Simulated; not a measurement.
**An Al vacancy in corundum Al2O3, 119 atoms, charge 0**

How high is the barrier for this jump? The start is relaxed, a band joins it to the far end, and PBEsol and HSE06 are the levels used.

Method: density functional theory, PAW datasets, plane waves.

### Step 1. Starting point

119 atoms (47 Al, 72 O); a = 9.548 Å, b = 9.548 Å, c = 13.014 Å, α = 90.00°, β = 90.00°, γ = 120.00°. All atoms were shaken off their sites by about 0.02 Å along each axis. Defect site 1: (0.500, 0.500, 0.352). Starting moments add up to 1 μB.

Steps to follow: (2) PBEsol relaxation at the single k point (¼, ¼, ¼), on 1 × NVIDIA GB200 with 8 threads of Arm Neoverse-V2; (3) HSE06 single point at the single k point (¼, ¼, ¼), on 1 × NVIDIA GB200 with 8 threads of Arm Neoverse-V2; (4) PBEsol band at the single k point (¼, ¼, ¼), on 1 × NVIDIA GB200 with 8 threads of Arm Neoverse-V2.

### Step 2. Relaxing the atoms with PBEsol

Input file in.yaml:

```yaml
crystal:
  lattice:
    - [9.547862, 0.000000, 0.000000]
    - [-4.773931, 8.268691, 0.000000]
    - [0.000000, 0.000000, 13.013576]
  atoms:
    - { symbol: Al, position: [0.330020, 0.168738, 0.184802] }
    - { symbol: Al, position: [0.332277, 0.661599, 0.184930] }
    - { symbol: Al, position: [0.831449, 0.164207, 0.184428] }
    - { symbol: Al, position: [0.835436, 0.669762, 0.186036] }
    - { symbol: Al, position: [0.163767, 0.335035, 0.017260] }
    - { symbol: Al, position: [0.167754, 0.836288, 0.020647] }
    - { symbol: Al, position: [0.668700, 0.333850, 0.021247] }
    - { symbol: Al, position: [0.669217, 0.834673, 0.016800] }
    - { symbol: Al, position: [0.167776, 0.334373, 0.313356] }
    - { symbol: Al, position: [0.166188, 0.833756, 0.314067] }
    - { symbol: Al, position: [0.666180, 0.331336, 0.313322] }
    - { symbol: Al, position: [0.662051, 0.833463, 0.314900] }
    - { symbol: Al, position: [0.167855, 0.336159, 0.517379] }
    - { symbol: Al, position: [0.165617, 0.829953, 0.518176] }
    - { symbol: Al, position: [0.665587, 0.332457, 0.517149] }
    - { symbol: Al, position: [0.663839, 0.829319, 0.516382] }
    - { symbol: Al, position: [0.000308, 0.002813, 0.351813] }
    - { symbol: Al, position: [0.002077, 0.502037, 0.352235] }
    - { symbol: Al, position: [0.502799, 0.001372, 0.353020] }
    - { symbol: Al, position: [0.998915, 0.999840, 0.150581] }
    - { symbol: Al, position: [0.000431, 0.501802, 0.150254] }
    - { symbol: Al, position: [0.500775, 0.998416, 0.148953] }
    - { symbol: Al, position: [0.504028, 0.505265, 0.144213] }
    - { symbol: Al, position: [0.000552, 0.999299, 0.646229] }
    - { symbol: Al, position: [0.001822, 0.498050, 0.647081] }
    - { symbol: Al, position: [0.501749, 0.003872, 0.649418] }
    - { symbol: Al, position: [0.498751, 0.499507, 0.647742] }
    - { symbol: Al, position: [0.998685, 0.998336, 0.853142] }
    - { symbol: Al, position: [0.001915, 0.502018, 0.852868] }
    - { symbol: Al, position: [0.497331, 0.001611, 0.851469] }
    - { symbol: Al, position: [0.501155, 0.503422, 0.853619] }
    - { symbol: Al, position: [0.333473, 0.168641, 0.683646] }
    - { symbol: Al, position: [0.334371, 0.665735, 0.685111] }
    - { symbol: Al, position: [0.837336, 0.169979, 0.685242] }
    - { symbol: Al, position: [0.830835, 0.663636, 0.682934] }
    - { symbol: Al, position: [0.331974, 0.164832, 0.480508] }
    - { symbol: Al, position: [0.331968, 0.668300, 0.481029] }
    - { symbol: Al, position: [0.834574, 0.165655, 0.480122] }
    - { symbol: Al, position: [0.833979, 0.668940, 0.480687] }
    - { symbol: Al, position: [0.336532, 0.167548, 0.976971] }
    - { symbol: Al, position: [0.336492, 0.669203, 0.982488] }
    - { symbol: Al, position: [0.834049, 0.170110, 0.981727] }
    - { symbol: Al, position: [0.832190, 0.668032, 0.979934] }
    - { symbol: Al, position: [0.168068, 0.335342, 0.812895] }
    - { symbol: Al, position: [0.164181, 0.831414, 0.813564] }
    - { symbol: Al, position: [0.660958, 0.327517, 0.813135] }
    - { symbol: Al, position: [0.668518, 0.835329, 0.816279] }
    - { symbol: O, position: [0.152659, 0.999000, 0.250987] }
    - { symbol: O, position: [0.150119, 0.499890, 0.249483] }
    - { symbol: O, position: [0.652170, 0.002420, 0.248019] }
    - { symbol: O, position: [0.653028, 0.502354, 0.248899], spin: 0.167 }
    - { symbol: O, position: [0.333372, 0.016424, 0.085083] }
    - { symbol: O, position: [0.331964, 0.515100, 0.080181] }
    - { symbol: O, position: [0.830881, 0.010918, 0.080081] }
    - { symbol: O, position: [0.835822, 0.513868, 0.080979] }
    - { symbol: O, position: [0.997123, 0.152160, 0.251391] }
    - { symbol: O, position: [0.003647, 0.655512, 0.253831] }
    - { symbol: O, position: [0.497383, 0.150995, 0.250532] }
    - { symbol: O, position: [0.500906, 0.650807, 0.249899], spin: 0.167 }
    - { symbol: O, position: [0.344525, 0.341148, 0.248725], spin: 0.167 }
    - { symbol: O, position: [0.351206, 0.847998, 0.251897] }
    - { symbol: O, position: [0.851219, 0.346123, 0.250077] }
    - { symbol: O, position: [0.847555, 0.849005, 0.253185] }
    - { symbol: O, position: [0.176265, 0.165851, 0.082745] }
    - { symbol: O, position: [0.181343, 0.668392, 0.083550] }
    - { symbol: O, position: [0.678311, 0.166796, 0.080353] }
    - { symbol: O, position: [0.683350, 0.670170, 0.084969] }
    - { symbol: O, position: [0.181310, 0.012024, 0.585298] }
    - { symbol: O, position: [0.182930, 0.518822, 0.582722] }
    - { symbol: O, position: [0.678730, 0.012385, 0.582548] }
    - { symbol: O, position: [0.683859, 0.517624, 0.585254] }
    - { symbol: O, position: [0.169635, 0.182122, 0.417626] }
    - { symbol: O, position: [0.170878, 0.683441, 0.416575] }
    - { symbol: O, position: [0.669215, 0.181627, 0.416315] }
    - { symbol: O, position: [0.663540, 0.676478, 0.415183], spin: 0.167 }
    - { symbol: O, position: [0.014050, 0.336232, 0.415531] }
    - { symbol: O, position: [0.010428, 0.832954, 0.416672] }
    - { symbol: O, position: [0.510908, 0.332417, 0.418161], spin: 0.167 }
    - { symbol: O, position: [0.511335, 0.832336, 0.419084] }
    - { symbol: O, position: [0.013014, 0.180770, 0.918935] }
    - { symbol: O, position: [0.014521, 0.677794, 0.916902] }
    - { symbol: O, position: [0.515047, 0.181632, 0.915504] }
    - { symbol: O, position: [0.514582, 0.676731, 0.915895] }
    - { symbol: O, position: [0.999347, 0.346150, 0.750666] }
    - { symbol: O, position: [0.997514, 0.846703, 0.750419] }
    - { symbol: O, position: [0.500996, 0.347363, 0.749738] }
    - { symbol: O, position: [0.497326, 0.843845, 0.749124] }
    - { symbol: O, position: [0.485230, 0.320769, 0.083898] }
    - { symbol: O, position: [0.483714, 0.820000, 0.083144] }
    - { symbol: O, position: [0.988911, 0.319367, 0.082514] }
    - { symbol: O, position: [0.986537, 0.821839, 0.082847] }
    - { symbol: O, position: [0.487885, 0.167689, 0.580350] }
    - { symbol: O, position: [0.485301, 0.664562, 0.582915] }
    - { symbol: O, position: [0.984808, 0.168542, 0.583406] }
    - { symbol: O, position: [0.983367, 0.665780, 0.581107] }
    - { symbol: O, position: [0.332303, 0.320522, 0.582350] }
    - { symbol: O, position: [0.333810, 0.820167, 0.582188] }
    - { symbol: O, position: [0.833714, 0.320714, 0.583936] }
    - { symbol: O, position: [0.831931, 0.819988, 0.583217] }
    - { symbol: O, position: [0.326685, 0.488434, 0.415897], spin: 0.167 }
    - { symbol: O, position: [0.314822, 0.984388, 0.414331] }
    - { symbol: O, position: [0.816338, 0.485453, 0.419003] }
    - { symbol: O, position: [0.816083, 0.983511, 0.417081] }
    - { symbol: O, position: [0.318521, 0.332789, 0.914624] }
    - { symbol: O, position: [0.317587, 0.833377, 0.912810] }
    - { symbol: O, position: [0.821310, 0.337187, 0.917680] }
    - { symbol: O, position: [0.816686, 0.828570, 0.915043] }
    - { symbol: O, position: [0.349788, 0.998738, 0.750842] }
    - { symbol: O, position: [0.348002, 0.497757, 0.748286] }
    - { symbol: O, position: [0.843844, 0.001500, 0.751379] }
    - { symbol: O, position: [0.844865, 0.498187, 0.750090] }
    - { symbol: O, position: [0.155988, 0.157550, 0.751151] }
    - { symbol: O, position: [0.153962, 0.656108, 0.753067] }
    - { symbol: O, position: [0.657681, 0.155985, 0.750142] }
    - { symbol: O, position: [0.657143, 0.655400, 0.749524] }
    - { symbol: O, position: [0.168220, 0.485031, 0.915095] }
    - { symbol: O, position: [0.164126, 0.985398, 0.916066] }
    - { symbol: O, position: [0.662980, 0.485994, 0.915186] }
    - { symbol: O, position: [0.665763, 0.987823, 0.917123] }
  symmetry: { detect: false }
kpoints:
  mp_grid: { grid: [1, 1, 1], shift: [0.25, 0.25, 0.25] }
hamiltonian:
  xc: pbesol
magnetization:
  spin_polarized: true
scf:
  occupations: { method: fermi_dirac, width: 0.01 }
relax:
  f_tol: 0.03
  max_steps: 80
  escape_saddle: false
  adjacent_minimum: "off"
output:
  forces: true
  eigenvalues: true
  populations: true
```

Launch:

```console
$ dft run in.yaml --threads 8 --pin off --max-ram 118750MiB --runs-dir r --events-out ev --progress --plain --backend cuda --devices 0, --max-vram 170GiB
```

Only the run's report was kept, not its log:

```
                           item             value
                    plane waves             20023
                       k points                 1
                          bands               407
                      electrons               573
SCF iterations of the last step                12
               free energy (eV)       -65209.3700
        E at zero smearing (eV)       -65209.3693
              Fermi energy (eV)             7.611
             magnetisation (μB)             3.000
           largest force (eV/Å)  0.016 on atom 10
```

Run time: 10 s. Hardware: 1 × NVIDIA GB200 with 8 threads of Arm Neoverse-V2, shared host; peak host memory 1.9 GiB.

Recorded steps of the relaxation:

| accepted step | energy change (eV) | largest force component (eV/Å) | SCF cycles |
| --- | --- | --- | --- |
| 1 | 0.000 | 2.482 | 30 |
| 2 | -1.619 | 1.934 | 17 |
| 3 | -2.426 | 0.753 | 15 |
| 4 | -2.514 | 0.260 | 11 |
| 5 | -2.538 | 0.119 | 15 |
| 6 | -2.543 | 0.040 | 14 |
| 7 | -2.543 | 0.016 | 12 |

Largest shifts, less the median shift:

```
atom  shift (Å)      dx      dy      dz
O100      0.241  -0.238  -0.031   0.019
 O75      0.216   0.084   0.197   0.030
 O78      0.184   0.125  -0.135  -0.008
Al23      0.178  -0.019  -0.041   0.172
 O59      0.155  -0.067   0.089  -0.107
 O51      0.143   0.096  -0.017  -0.104
 O60      0.106  -0.044  -0.023  -0.094
Al11      0.098  -0.069   0.069   0.008
```

Neighbours of the vacant site, before and after:

| atom | before (Å) | after (Å) | own shift (Å) |
| --- | --- | --- | --- |
| O78 | 1.865 | 2.026 | 0.186 |
| O75 | 1.822 | 2.028 | 0.215 |
| O100 | 1.805 | 2.028 | 0.240 |
| O59 | 1.957 | 2.108 | 0.153 |
| O60 | 2.015 | 2.109 | 0.105 |
| O51 | 1.976 | 2.118 | 0.143 |
| Al23 | 2.705 | 2.532 | 0.179 |
| Al12 | 2.800 | 2.718 | 0.090 |

At the single k point (¼, ¼, ¼) the filled levels end at 7.566 eV and the empty ones begin at 7.654 eV, a spacing of 0.09 eV.

Where the spin sits (Löwdin, μB): O78 +0.45, O100 +0.43, O75 +0.42, O51 +0.30, O60 +0.27, O59 +0.26.

(Continued in part 2 of 2.)
